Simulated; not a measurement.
# C2H3FGe (SMILES C#[C][GeH2][F]) at RPA@PBE0/cc-pVDZ

Aim: the energy change on altering one bond length of C2H3FGe at RPA@PBE0/cc-pVDZ, from 2 runs. 

The calculation is run with an electronic-structure code.

63 further runs of the same task are left out: 63 set aside as unsound or not needed. Runs told in other sessions of the task aren't counted.

### Step 1. The structure to begin with

C2H3FGe has 7 atoms, charge 0, and is taken as a singlet. SMILES: `C#[C][GeH2][F]`. Geometry: relaxed at PBE0-D4/def2-TZVP.

Bond lengths: C1–C2 1.205 Å, C2–Ge3 1.891 Å, Ge3–F4 1.737 Å, C1–H5 1.066 Å, Ge3–H6 1.530 Å, Ge3–H7 1.530 Å. Angles: C1–C2–Ge3 178.5°, C2–Ge3–F4 106.8°, C2–C1–H5 179.5°, C2–Ge3–H6 111.0°, C2–Ge3–H7 111.0°, F4–Ge3–H6 106.5°, F4–Ge3–H7 106.5°, H6–Ge3–H7 114.4°.

### Step 2. The energy at RPA@PBE0/cc-pVDZ

Input file job.yaml:

```yaml
crystal:
  periodic: [false, false, false]
  atoms:
    - {symbol: C, position_ang: [1.589600, -1.011400, 0.749400]}
    - {symbol: C, position_ang: [0.653200, -0.399300, 0.302800]}
    - {symbol: Ge, position_ang: [-0.795200, 0.603200, -0.384600]}
    - {symbol: F, position_ang: [-1.928600, -0.538300, -1.040400]}
    - {symbol: H, position_ang: [2.414700, -1.560800, 1.142300]}
    - {symbol: H, position_ang: [-1.525800, 1.349500, 0.733200]}
    - {symbol: H, position_ang: [-0.346600, 1.489200, -1.548300]}
basis:
  gaussian: {orbitals: cc-pVDZ}
hamiltonian: {xc: pbe0}
correlation: {method: rpa, frozen_orbitals: {C: 1, F: 1, Ge: 9, H: 0}}
accuracy: high
```

Run with:

```bash
dft run job.yaml --threads 1 --pin off --max-ram 2610MiB --events-out events.jsonl --progress --plain --runs-dir runs
```

Log:

```text
Warning: RAYON_NUM_THREADS=1 ignored (pool sized by the plan → 1); use --threads N
Functional definition: PBE0
  name "PBE0"
  parameter a = 0.25
  parameter kappa = 0.804
  parameter beta = 0.06672455060314922
  exchange = (1 - a)*pbe_x(kappa = kappa, mu = beta*pi^2/3) + a*exact_x
  correlation = pbe_c(beta = beta)
1814 factors; integrals over basis functions are off by at most 4.7e-9 eV
mean field evaluation 1: about -61339.1008 eV, gradient 4.4e1 eV
mean field evaluation 2: about -61339.2993 eV, gradient 4.4e1 eV
mean field evaluation 4: about -61343.4435 eV, gradient 8.3e0 eV
mean field evaluation 8: about -61343.5785 eV, gradient 1.9e-1 eV
mean field evaluation 16: about -61343.5893 eV, gradient 4.4e-5 eV
mean field -61343.58929878 eV, -2254.3353265520 hartree, gradient 8.9e-8 eV, S^2 0.000000; 0 other end points of the search recorded, 0 dependent functions left out
12 core orbitals not correlated: weight in the atoms' cores, before any rotation towards them, 1.000 or more for the frozen orbitals, at most 0.000 for the correlated occupied ones
reference -61285.67877300 eV, -2252.2071539826 hartree; 16, 16 occupied and 56, 56 virtual orbitals, 1814 factors
Total energy: -61307.06216022 eV, -2252.9929789690 hartree
```

Wall time 4.2 s (1 thread of AMD EPYC 9R45 (Zen 5), shared host); peak memory 0.3 GiB.

### Step 3. The distorted shape at the same level

Input file job.yaml:

```yaml
crystal:
  periodic: [false, false, false]
  atoms:
    - {symbol: C, position_ang: [0.599453, -0.352102, 0.277907]}
    - {symbol: C, position_ang: [-0.336947, 0.259998, -0.168693]}
    - {symbol: Ge, position_ang: [-1.785347, 1.262498, -0.856093]}
    - {symbol: F, position_ang: [-2.918747, 0.120998, -1.511893]}
    - {symbol: H, position_ang: [2.414700, -1.560800, 1.142300]}
    - {symbol: H, position_ang: [-2.515947, 2.008798, 0.261707]}
    - {symbol: H, position_ang: [-1.336747, 2.148498, -2.019793]}
basis:
  gaussian: {orbitals: cc-pVDZ}
hamiltonian: {xc: {name: PBE0}}
correlation: {method: rpa, frozen_orbitals: {C: 1, F: 1, Ge: 9, H: 0}}
accuracy: high
```

Run with:

```bash
dft run job.yaml --threads 1 --pin off --max-ram 2610MiB --events-out events.jsonl --progress --plain --runs-dir runs
```

Log:

```text
Warning: RAYON_NUM_THREADS=1 ignored (pool sized by the plan → 1); use --threads N
[... 7 set-up lines as earlier in the session ...]
1812 factors; integrals over basis functions are off by at most 4.4e-9 eV
mean field evaluation 1: about -61328.0823 eV, gradient 5.3e1 eV
mean field evaluation 2: about -61328.2784 eV, gradient 5.2e1 eV
mean field evaluation 4: about -61335.3987 eV, gradient 2.3e1 eV
mean field evaluation 8: about -61337.7277 eV, gradient 1.4e0 eV
mean field evaluation 16: about -61337.7481 eV, gradient 1.1e-3 eV
mean field evaluation 32: about -61295.0636 eV, gradient 5.1e1 eV
mean field -61337.74811528 eV, -2254.1206670177 hartree, gradient 9.6e-8 eV, S^2 0.000000; 2 other end points of the search recorded, 0 dependent functions left out; unrestricted orbitals would lower it
mean field evaluation 64: about -61279.3692 eV, gradient 1.7e1 eV
unrestricted determinant -61281.92825675 eV, -2252.0693250527 hartree, S^2 1.2707
12 core orbitals not correlated: weight in the atoms' cores, before any rotation towards them, 1.000 or more for the frozen orbitals, at most 0.000 for the correlated occupied ones
reference -61278.81365192 eV, -2251.9548654362 hartree; 16, 16 occupied and 56, 56 virtual orbitals, 1812 factors
Total energy: -61301.56147089 eV, -2252.7908323646 hartree
```

It took 6 s on 1 thread of AMD EPYC 9R45 (Zen 5), shared host; peak memory 0.36 GiB.

### Step 4. Summary of results

Level: RPA@PBE0/cc-pVDZ, 12 core orbitals frozen.

| quantity | value |
| --- | --- |
| first shape: total energy | -2252.99298 Eh |
| first shape: RPA correlation energy (valence) | -785.8 mEh |
| distorted shape: total energy | -2252.79083 Eh |
| distorted shape: RPA correlation energy (valence) | -836.0 mEh |
| energy change with the C1–H5 bond stretched from 1.066 to 2.346 Å | 5.501 eV |

What this shows: One bond (distorted shape) is far stretched, which a spin-restricted single reference describes badly; a broken-symmetry solution may lie lower. With the C1–H5 bond stretched from 1.066 to 2.346 Å the energy rises by 5.50 eV (531 kJ/mol). The first shape isn't relaxed at this level, so the change isn't measured from a minimum. A restricted reference can't describe the breaking bond well at this length. The restricted solution (distorted shape) is unstable to spin breaking: an unrestricted one lies lower.
